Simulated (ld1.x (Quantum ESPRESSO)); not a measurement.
**A PAW potential for Ga, from input to tests**

Aim: build the potential from the settings below, then test how well it stands in for the atom: other configurations, scattering, ghost states and the plane-wave cutoff that it needs.

Program: ld1.x (Quantum ESPRESSO) 7.5. Reference atom: PBE, scalar-relativistic, spherical and spin-unpolarised. All values are calculated.

### Step 1. The atom and the settings

Typed settings, in words:

- element: gallium (Ga, Z = 31)
- type: PAW
- frozen core: [Ne]
- valence charge: 21
- reference configuration: 3s2 3p6 3d10 4s2 4p0.75 (charge +0.25)
- partial waves: 3s (bound): rcut 0.85, rcutus 0.90 bohr; 4s (bound): rcut 0.85, rcutus 0.90 bohr; 3p (bound): rcut 1.10, rcutus 1.30 bohr; 4p (bound): rcut 1.10, rcutus 1.30 bohr; 3d (bound): rcut 1.05, rcutus 1.40 bohr; 3d channel at 1.6 Ry: rcut 1.05, rcutus 1.40 bohr
- local potential: all-electron potential smoothed inside 0.85 bohr (lloc = -1)
- core correction: a·sin(br)/r model core inside 0.55 bohr
- augmentation charge: PSQ, inside the norm-conserving radii

The nodes and maxima of the atom's own shells, from an earlier all-electron run, set the scale for the radii.

All-electron outer shells of the reference configuration (PBE, scalar-relativistic, ld1.x):

| shell | level (eV) | outermost node (bohr) | outermost maximum (bohr) |
| --- | --- | --- | --- |
| 2s | -1264.16 | 0.07 | 0.18 |
| 2p | -1100.67 | – | 0.15 |
| 3s | -149.96 | 0.27 | 0.56 |
| 3p | -100.69 | 0.24 | 0.56 |
| 3d | -20.99 | – | 0.53 |
| 4s | -10.62 | 0.81 | 1.87 |
| 4p | -4.04 | 0.87 | 2.47 |

### Step 2. The generation run

Ga.in

```
 &input
   title='Ga', zed=31., rel=1, dft='PBE', iswitch=3,
   config='[Ar] 3d10 4s2 4p0.75',
   nld=3, rlderiv=1.55, eminld=-13.0, emaxld=5.0, deld=0.04
 /
 &inputp
   pseudotype=3, lpaw=.true., tm=.true., lloc=-1, rcloc=0.85,
   nlcc=.true., rcore=0.55,
   which_augfun='PSQ', rmatch_augfun_nc=.true.,
   file_pseudopw='Ga.UPF', file_wfcaegen='ae.wfc', file_wfcncgen='nc.wfc', file_beta='beta', file_chi='chi', file_wfcusgen='us.wfc'
 /
6
3S  1  0   2.00   0.00  0.85  0.90  0.0
4S  2  0   2.00   0.00  0.85  0.90  0.0
3P  2  1   6.00   0.00  1.10  1.30  0.0
4P  3  1   0.75   0.00  1.10  1.30  0.0
3D  3  2  10.00   0.00  1.05  1.40  0.0
3D  3  2   0.00   1.60  1.05  1.40  0.0
 &test
   configts(1)='3s2 3p6 3d10 4s2 4p0.75'
 /
```

Started as:

```console
$ ld1.x < Ga.in > Ga.out
```

What the program wrote to Ga.out (without the banner and most projector matrices):

```text
     Program LD1 v.7.5
     --------------------------- All-electron run ----------------------------

     Ga
     scalar relativistic calculation

     atomic number is 31.00
     dft =PBE   lsd =0 sic =0 latt =0  beta=0.20 tr2=1.0E-14
     Exchange-correlation= PBE
                           (   1   4   3   4   0   0   0)
     mesh =1205 r(mesh) = 101.09016 a.u. xmin = -7.00 dx = 0.01250
     1 Ry =  13.60569312 eV, c = 137.03599908

     n l     nl                  e(Ry)          e(Ha)          e(eV)
     1 0     1S 1( 2.00)      -752.0238      -376.0119    -10231.8048
     2 0     2S 1( 2.00)       -92.9137       -46.4569     -1264.1557
     2 1     2P 1( 6.00)       -80.8976       -40.4488     -1100.6685
     3 0     3S 1( 2.00)       -11.0217        -5.5109      -149.9580
     3 1     3P 1( 6.00)        -7.4007        -3.7004      -100.6921
     3 2     3D 1(10.00)        -1.5424        -0.7712       -20.9860
     4 0     4S 1( 2.00)        -0.7809        -0.3905       -10.6248
     4 1     4P 1( 0.75)        -0.2970        -0.1485        -4.0412

     final scf error:  4.8E-15 reached in  32 iterations

     Etot =   -3887.818520 Ry,   -1943.909260 Ha,  -52896.465706 eV

     Ekin =    3953.925402 Ry,    1976.962701 Ha,   53795.895654 eV
     Encl =   -9365.063571 Ry,   -4682.531786 Ha, -127418.181028 eV
     Eh   =    1674.179164 Ry,     837.089582 Ha,   22778.367939 eV
     Exc  =    -150.859515 Ry,     -75.429758 Ha,   -2052.548272 eV

     normalization and overlap integrals

     s(1S/1S) =  1.000000  <r> =   0.0486  <r2> =    0.0032  r(max) =   0.0319
     s(2S/2S) =  1.000000  <r> =   0.2178  <r2> =    0.0560  r(max) =   0.1833
     s(2P/2P) =  1.000000  <r> =   0.1907  <r2> =    0.0446  r(max) =   0.1464
     s(3S/3S) =  1.000000  <r> =   0.6518  <r2> =    0.4906  r(max) =   0.5647
     s(3P/3P) =  1.000000  <r> =   0.6791  <r2> =    0.5442  r(max) =   0.5647
     s(3D/3D) =  1.000000  <r> =   0.8101  <r2> =    0.8612  r(max) =   0.5305
     s(4S/4S) =  1.000000  <r> =   2.3126  <r2> =    6.2073  r(max) =   1.8748
     s(4P/4P) =  1.000000  <r> =   3.2419  <r2> =   12.5592  r(max) =   2.4683

     ------------------------ End of All-electron run ------------------------

     --------------------- Generating PAW atomic setup --------------------

      Generating local potential from pseudized AE potential:
      Matching radius rcloc =   0.8500

      Local pseudo, rcloc= 0.853 Estimated cut-off energy=    33.93 Ry

      Computing core charge for nlcc:

       r > 0.55 : true rho core
       r < 0.55 : rho core = a sin(br)/r    a=   2.25  b=   5.17

      Integrated core pseudo-charge :   0.28
      Wfc-us  3S rcutus= 0.897  Estimated cut-off energy=    64.25 Ry
      Wfc-us  4S rcutus= 0.897  Estimated cut-off energy=   118.68 Ry
      Wfc-us  3P rcutus= 1.305  Estimated cut-off energy=    50.72 Ry
      Wfc-us  4P rcutus= 1.305  Estimated cut-off energy=    96.30 Ry
      Wfc-us  3D rcutus= 1.406  Estimated cut-off energy=    59.70 Ry
      Wfc-us  3D rcutus= 1.406  Estimated cut-off energy=   108.87 Ry

     Required augmentation: PSQ   radius:    1.400000

     Q pseudized with Bessel functions
     Expected ecutrho=     477.2485 due to l1=  0   l2=  2

     Estimated PAW energy = -618.076260 Ryd

     The PAW screened D coefficients
    19.16739     5.42497     0.00000     0.00000     0.00000     0.00000
     5.42497     1.52352     0.00000     0.00000     0.00000     0.00000
     0.00000     0.00000    -4.12945     1.45498     0.00000     0.00000
     0.00000     0.00000     1.45498     0.52942     0.00000     0.00000
     0.00000     0.00000     0.00000     0.00000    -2.06130    -0.74723
     0.00000     0.00000     0.00000     0.00000    -0.74723    -6.29596

     The PAW descreened D coefficients (US)
     1.88554    -0.03741     0.00000     0.00000     0.00000     0.00000
    -0.03741    -0.10257     0.00000     0.00000     0.00000     0.00000
     0.00000     0.00000    10.60030    -0.38771     0.00000     0.00000
     0.00000     0.00000    -0.38771    -4.67232     0.00000     0.00000
     0.00000     0.00000     0.00000     0.00000    13.13156     6.96321
     0.00000     0.00000     0.00000     0.00000     6.96321     3.86167

     ------------------- End of pseudopotential generation -------------------

     [... the all-electron block is printed once more ...]


     Computing logarithmic derivative in   1.54463
     Computing logarithmic derivative in   1.54463
     Computing the partial wave expansion
     R is outside the sphere for l=    0 j= 0.00
     R is outside the sphere for l=    0 j= 0.00
     R is outside the sphere for l=    1 j= 0.00
     R is outside the sphere for l=    1 j= 0.00
     R is outside the sphere for l=    2 j= 0.00
     R is outside the sphere for l=    2 j= 0.00

     ---------------------- Testing the pseudopotential ----------------------

     Ga
     scalar relativistic calculation

     atomic number is 31.00   valence charge is 21.00
     dft = SLA  PW   PBX  PBC   lsd =0 sic =0 latt =0  beta=0.20 tr2=1.0E-14
     mesh =1205 r(mesh) = 101.09016 xmin = -7.00 dx = 0.01250

     n l     nl             e AE (Ry)        e PS (Ry)    De AE-PS (Ry)
     1 0     3S   1( 2.00)      -11.02171      -11.02161       -0.00009
     2 1     3P   1( 6.00)       -7.40074       -7.40065       -0.00009
     3 2     3D   1(10.00)       -1.54244       -1.54237       -0.00007
     2 0     4S   1( 2.00)       -0.78090       -0.78087       -0.00003
     3 1     4P   1( 0.75)       -0.29703       -0.29702       -0.00001

     eps = 1.3E-15  iter =  6

     Etot =   -3887.818520 Ry,   -1943.909260 Ha,  -52896.465706 eV
     Etotps =  -618.076193 Ry,    -309.038097 Ha,   -8409.355012 eV

     Ekin =     571.948572 Ry,     285.974286 Ha,    7781.756750 eV
     Encl =   -1487.944414 Ry,    -743.972207 Ha,  -20244.515078 eV
     Ehrt =     448.779461 Ry,     224.389731 Ha,    6105.955629 eV
     Ecxc =    -150.859812 Ry,     -75.429906 Ha,   -2052.552313 eV
     (Ecc =      -0.371753 Ry,      -0.185877 Ha,      -5.057960 eV)

     ---------------------- End of pseudopotential test ----------------------
```

It took 2.1 s on 1 thread of Neoverse-V1, shared host. (Generation and the later configuration tests together.)

Partial waves on a coarse radial grid (AE all-electron, PS pseudo):

| r (bohr) | 3s AE | 3s PS |
| --- | --- | --- |
| 0.070 | -0.1084 | 0.3921 |
| 0.140 | -0.7355 | 0.7570 |
| 0.210 | -0.4841 | 1.0705 |
| 0.280 | 0.1241 | 1.3145 |
| 0.350 | 0.7019 | 1.4784 |
| 0.420 | 1.1050 | 1.5603 |
| 0.490 | 1.3202 | 1.5663 |
| 0.560 | 1.3854 | 1.5091 |
| 0.630 | 1.3484 | 1.4052 |
| 0.700 | 1.2506 | 1.2728 |
| 0.770 | 1.1222 | 1.1283 |
| 0.840 | 0.9835 | 0.9841 |
| 0.910 | 0.8471 | 0.8471 |
| 0.980 | 0.7200 | 0.7200 |
| 1.050 | 0.6057 | 0.6057 |
| 1.120 | 0.5054 | 0.5054 |
| 1.190 | 0.4190 | 0.4190 |
| 1.260 | 0.3455 | 0.3455 |
| 1.330 | 0.2837 | 0.2837 |
| 1.400 | 0.2320 | 0.2320 |
| 1.470 | 0.1892 | 0.1892 |
| 1.540 | 0.1539 | 0.1539 |
| 1.610 | 0.1249 | 0.1249 |
| 1.680 | 0.1012 | 0.1012 |
| 1.750 | 0.0818 | 0.0818 |
| 1.820 | 0.0661 | 0.0661 |

### Step 3. Transferability test

Ga.test.in

```
 &input
   title='Ga', zed=31., rel=1, dft='PBE', iswitch=2,
   config='[Ar] 3d10 4s2 4p0.75'
 /
 &test
   file_pseudo='Ga.UPF', nconf=8,
   configts(1)='3s2 3p6 3d10 4s2 4p0.75',
   configts(2)='3s2 3p6 3d10 4s2 4p1',
   configts(3)='3s2 3p6 3d10 4s2 4p0',
   configts(4)='3s2 3p6 3d10 4s1 4p0',
   configts(5)='3s2 3p6 3d10 4s1 4p1',
   configts(6)='3s2 3p6 3d10 4s2 4p1.3',
   configts(7)='3s2 3p6 3d10 4s0 4p0',
   configts(8)='3s2 3p6 3d10 4s0 4p3'
 /
```

Started as:

```console
$ ld1.x < Ga.test.in > Ga.test.out
```

Ga.test.out, the pseudopotential blocks:

```text
     ---------------------- Testing the pseudopotential ----------------------

     Ga
     scalar relativistic calculation

     atomic number is 31.00   valence charge is 21.00
     dft =SLA  PW   PBX  PBC   lsd =0 sic =0 latt =0  beta=0.20 tr2=1.0E-14
     mesh =1205 r(mesh) = 101.09016 xmin = -7.00 dx = 0.01250

     n l     nl             e AE (Ry)        e PS (Ry)    De AE-PS (Ry)
     1 0     3S   1( 2.00)      -11.02171      -11.02161       -0.00009
     2 1     3P   1( 6.00)       -7.40074       -7.40065       -0.00009
     3 2     3D   1(10.00)       -1.54244       -1.54237       -0.00007
     2 0     4S   1( 2.00)       -0.78090       -0.78087       -0.00003
     3 1     4P   1( 0.75)       -0.29703       -0.29702       -0.00001

     eps = 1.3E-15  iter =  6

     Etot =   -3887.818520 Ry,   -1943.909260 Ha,  -52896.465706 eV
     Etotps =  -618.076193 Ry,    -309.038097 Ha,   -8409.355012 eV

     Ekin =     571.948572 Ry,     285.974286 Ha,    7781.756750 eV
     Encl =   -1487.944414 Ry,    -743.972207 Ha,  -20244.515078 eV
     Ehrt =     448.779461 Ry,     224.389731 Ha,    6105.955629 eV
     Ecxc =    -150.859812 Ry,     -75.429906 Ha,   -2052.552313 eV
     (Ecc =      -0.371753 Ry,      -0.185877 Ha,      -5.057960 eV)

     ---------------------- End of pseudopotential test ----------------------

     ---------------------- Testing the pseudopotential ----------------------

     Ga
     [...]
     n l     nl             e AE (Ry)        e PS (Ry)    De AE-PS (Ry)
     1 0     3S   1( 2.00)      -10.88704      -10.88692       -0.00012
     2 1     3P   1( 6.00)       -7.26602       -7.26590       -0.00011
     3 2     3D   1(10.00)       -1.40782       -1.40773       -0.00009
     2 0     4S   1( 2.00)       -0.65769       -0.65771        0.00002
     3 1     4P   1( 1.00)       -0.18956       -0.18957        0.00001

     eps = 4.0E-15  iter = 13

     Etot =   -3887.879138 Ry,   -1943.939569 Ha,  -52897.290452 eV
     Etotps =  -618.136821 Ry,    -309.068410 Ha,   -8410.179891 eV
     dEtot_ae =      -0.060618 Ry
     dEtot_ps =      -0.060627 Ry,   Delta E=       0.000010 Ry

     [...]
     ---------------------- End of pseudopotential test ----------------------

     ---------------------- Testing the pseudopotential ----------------------

     Ga
     [...]
     n l     nl             e AE (Ry)        e PS (Ry)    De AE-PS (Ry)
     1 0     3S   1( 2.00)      -11.49565      -11.49629        0.00064
     2 1     3P   1( 6.00)       -7.87490       -7.87553        0.00063
     3 2     3D   1(10.00)       -2.01549       -2.01602        0.00054
     2 0     4S   1( 2.00)       -1.20034       -1.20024       -0.00010
     3 1     4P   1( 0.00)       -0.66647       -0.66651        0.00004

     eps = 3.0E-16  iter = 16

     Etot =   -3887.461073 Ry,   -1943.730537 Ha,  -52891.602393 eV
     Etotps =  -617.718709 Ry,    -308.859355 Ha,   -8404.491196 eV
     dEtot_ae =       0.357447 Ry
     dEtot_ps =       0.357484 Ry,   Delta E=      -0.000037 Ry

     [...]
     ---------------------- End of pseudopotential test ----------------------

     ---------------------- Testing the pseudopotential ----------------------

     Ga
     [...]
     n l     nl             e AE (Ry)        e PS (Ry)    De AE-PS (Ry)
     1 0     3S   1( 2.00)      -12.38148      -12.37939       -0.00209
     2 1     3P   1( 6.00)       -8.76072       -8.75882       -0.00190
     3 2     3D   1(10.00)       -2.89274       -2.89092       -0.00182
     2 0     4S   1( 1.00)       -1.91606       -1.91604       -0.00002
     3 1     4P   1( 0.00)       -1.30377       -1.30439        0.00062

     eps = 6.4E-15  iter =  9

     Etot =   -3885.908206 Ry,   -1942.954103 Ha,  -52870.474558 eV
     Etotps =  -616.165738 Ry,    -308.082869 Ha,   -8383.361946 eV
     dEtot_ae =       1.910314 Ry
     dEtot_ps =       1.910455 Ry,   Delta E=      -0.000141 Ry

     [...]
     ---------------------- End of pseudopotential test ----------------------

     ---------------------- Testing the pseudopotential ----------------------

     Ga
     [...]
     n l     nl             e AE (Ry)        e PS (Ry)    De AE-PS (Ry)
     1 0     3S   1( 2.00)      -11.63431      -11.62912       -0.00519  !
     2 1     3P   1( 6.00)       -8.01339       -8.00837       -0.00502  !
     3 2     3D   1(10.00)       -2.14975       -2.14530       -0.00445
     2 0     4S   1( 1.00)       -1.28054       -1.28009       -0.00045
     3 1     4P   1( 1.00)       -0.73071       -0.73051       -0.00020

     eps = 5.2E-15  iter = 19

     Etot =   -3886.919219 Ry,   -1943.459609 Ha,  -52884.230082 eV
     Etotps =  -617.176952 Ry,    -308.588476 Ha,   -8397.120206 eV
     dEtot_ae =       0.899302 Ry
     dEtot_ps =       0.899242 Ry,   Delta E=       0.000060 Ry

     [...]
     ---------------------- End of pseudopotential test ----------------------

     ---------------------- Testing the pseudopotential ----------------------

     Ga
     [...]
     n l     nl             e AE (Ry)        e PS (Ry)    De AE-PS (Ry)
     1 0     3S   1( 2.00)      -10.74610      -10.74600       -0.00010
     2 1     3P   1( 6.00)       -7.12502       -7.12494       -0.00008
     3 2     3D   1(10.00)       -1.26683       -1.26676       -0.00007
     2 0     4S   1( 2.00)       -0.52577       -0.52583        0.00007
     3 1     4P   1( 1.30)       -0.07511       -0.07513        0.00002

     eps = 1.9E-15  iter = 14

     Etot =   -3887.918382 Ry,   -1943.959191 Ha,  -52897.824395 eV
     Etotps =  -618.176069 Ry,    -309.088035 Ha,   -8410.713891 eV
     dEtot_ae =      -0.099862 Ry
     dEtot_ps =      -0.099876 Ry,   Delta E=       0.000014 Ry

     [...]
     ---------------------- End of pseudopotential test ----------------------

     ---------------------- Testing the pseudopotential ----------------------

     Ga
     [...]
     n l     nl             e AE (Ry)        e PS (Ry)    De AE-PS (Ry)
     1 0     3S   1( 2.00)      -13.35950      -13.35435       -0.00514  !
     2 1     3P   1( 6.00)       -9.73803       -9.73328       -0.00475
     3 2     3D   1(10.00)       -3.85756       -3.85300       -0.00456
     2 0     4S   1( 0.00)       -2.68834       -2.68829       -0.00004
     3 1     4P   1( 0.00)       -1.99942       -2.00250        0.00308

     eps = 3.8E-15  iter =  9

     Etot =   -3883.609747 Ry,   -1941.804873 Ha,  -52839.202424 eV
     Etotps =  -613.867071 Ry,    -306.933536 Ha,   -8352.086993 eV
     dEtot_ae =       4.208774 Ry
     dEtot_ps =       4.209122 Ry,   Delta E=      -0.000348 Ry

     [...]
     ---------------------- End of pseudopotential test ----------------------

     ---------------------- Testing the pseudopotential ----------------------

     Ga
     [...]
     n l     nl             e AE (Ry)        e PS (Ry)    De AE-PS (Ry)
     1 0     3S   1( 2.00)      -11.15834      -11.14569       -0.01266  !
     2 1     3P   1( 6.00)       -7.53707       -7.52464       -0.01243  !
     3 2     3D   1(10.00)       -1.67078       -1.65998       -0.01080  !
     2 0     4S   1( 0.00)       -0.80735       -0.80654       -0.00082
     3 1     4P   1( 3.00)       -0.29537       -0.29490       -0.00047

     eps = 8.7E-15  iter = 14

     Etot =   -3886.896388 Ry,   -1943.448194 Ha,  -52883.919461 eV
     Etotps =  -617.154017 Ry,    -308.577008 Ha,   -8396.808158 eV
     dEtot_ae =       0.922132 Ry
     dEtot_ps =       0.922177 Ry,   Delta E=      -0.000045 Ry

     [...]
     ---------------------- End of pseudopotential test ----------------------
```

Excitation and ionisation energies from 3s2 3p6 3d10 4s2 4p0.75, with the error of the potential.

```tsv
valence configuration	charge	ΔE all-electron (eV)	error AE − PS (meV)
3s2 3p6 3d10 4s2 4p1	0	-0.825	+0.1
3s2 3p6 3d10 4s2 4p0	+1	4.863	-0.5
3s2 3p6 3d10 4s1 4p0	+2	25.991	-1.9
3s2 3p6 3d10 4s1 4p1	+1	12.236	+0.8
3s2 3p6 3d10 4s2 4p1.3	-0.3	-1.359	+0.2
3s2 3p6 3d10 4s0 4p0	+3	57.263	-4.7
3s2 3p6 3d10 4s0 4p3	0	12.546	-0.6
```

### Step 4. Does it scatter like the atom?

Taken from the files of the generation run. The phase is arctan(r·u′/u) with u = r·R, unwrapped, with energies in Ry. A pole is an energy at which the radial function vanishes at the test radius. The pseudo phase is shifted by a multiple of π to meet the all-electron one at the reference energy. Levels narrower than the energy grid can be missing from the poles. Left out: p, d, where the overlap operator is not positive , so their phases aren't trusted. The last column is the largest difference on the grid between −1 and +1 Ry.

```tsv
channel	radius (bohr)	reference (Ry)	poles AE	poles PS	energies with phases within 0.05 rad (Ry)	largest difference near zero (rad)
s	1.54	-0.78	-10.88	-10.88	the whole range	0.001
```

Phases (rad) along the scan:

| E (Ry) | s AE | s PS |
| --- | --- | --- |
| -13.00 | 1.346 | 1.346 |
| -12.04 | 1.302 | 1.302 |
| -11.08 | -1.098 | -1.098 |
| -10.12 | -1.736 | -1.736 |
| -9.16 | -1.778 | -1.778 |
| -8.20 | -1.804 | -1.804 |
| -7.24 | -1.829 | -1.829 |
| -6.28 | -1.857 | -1.857 |
| -5.32 | -1.891 | -1.891 |
| -4.36 | -1.937 | -1.937 |
| -3.40 | -2.000 | -2.000 |
| -2.44 | -2.098 | -2.098 |
| -1.48 | -2.264 | -2.264 |
| -0.52 | -2.586 | -2.585 |
| 0.44 | -3.195 | -3.195 |
| 1.40 | -3.851 | -3.852 |
| 2.36 | -4.218 | -4.220 |
| 3.32 | -4.405 | -4.407 |
| 4.28 | -4.513 | -4.515 |

### Step 5. Cutoff and ghost test in a Bessel basis

This step uses the generator's waves and projectors in a separate script. Basis: spherical Bessel functions vanishing at 20 bohr, q² up to the cutoff; potential fixed at the reference.

No cutoffs are read. The overlap operator is not positive in p, d (lowest eigenvalue -2.239), so the test is not defined there. The ghost test is not conclusive.

### Step 6. Results

```
                                                quantity                               value
                                                 cutoffs                      not determined
                                            bound ghosts                      not determined
                            largest test error (AE − PS)  -4.7 meV, for 3s2 3p6 3d10 4s0 4p0
largest phase difference near zero energy, channels read                           0.001 rad
         lowest eigenvalue of the overlap (Bessel basis)                          -2.239 (p)
               density cutoff estimated by the generator                              477 Ry
```

What this shows: The overlap operator is not positive definite in p, d, so a plane-wave run would break down once the basis is large enough. The worst test, 3s2 3p6 3d10 4s0 4p0, is off by 4.7 meV on 57.3 eV; by total energies transferability rates as very good. No cutoffs are read. Ghosts could not be judged. Near zero energy the phases of the channels with partial waves that could be evaluated agree within 0.001 rad. All of this concerns the isolated atom, not yet a solid.
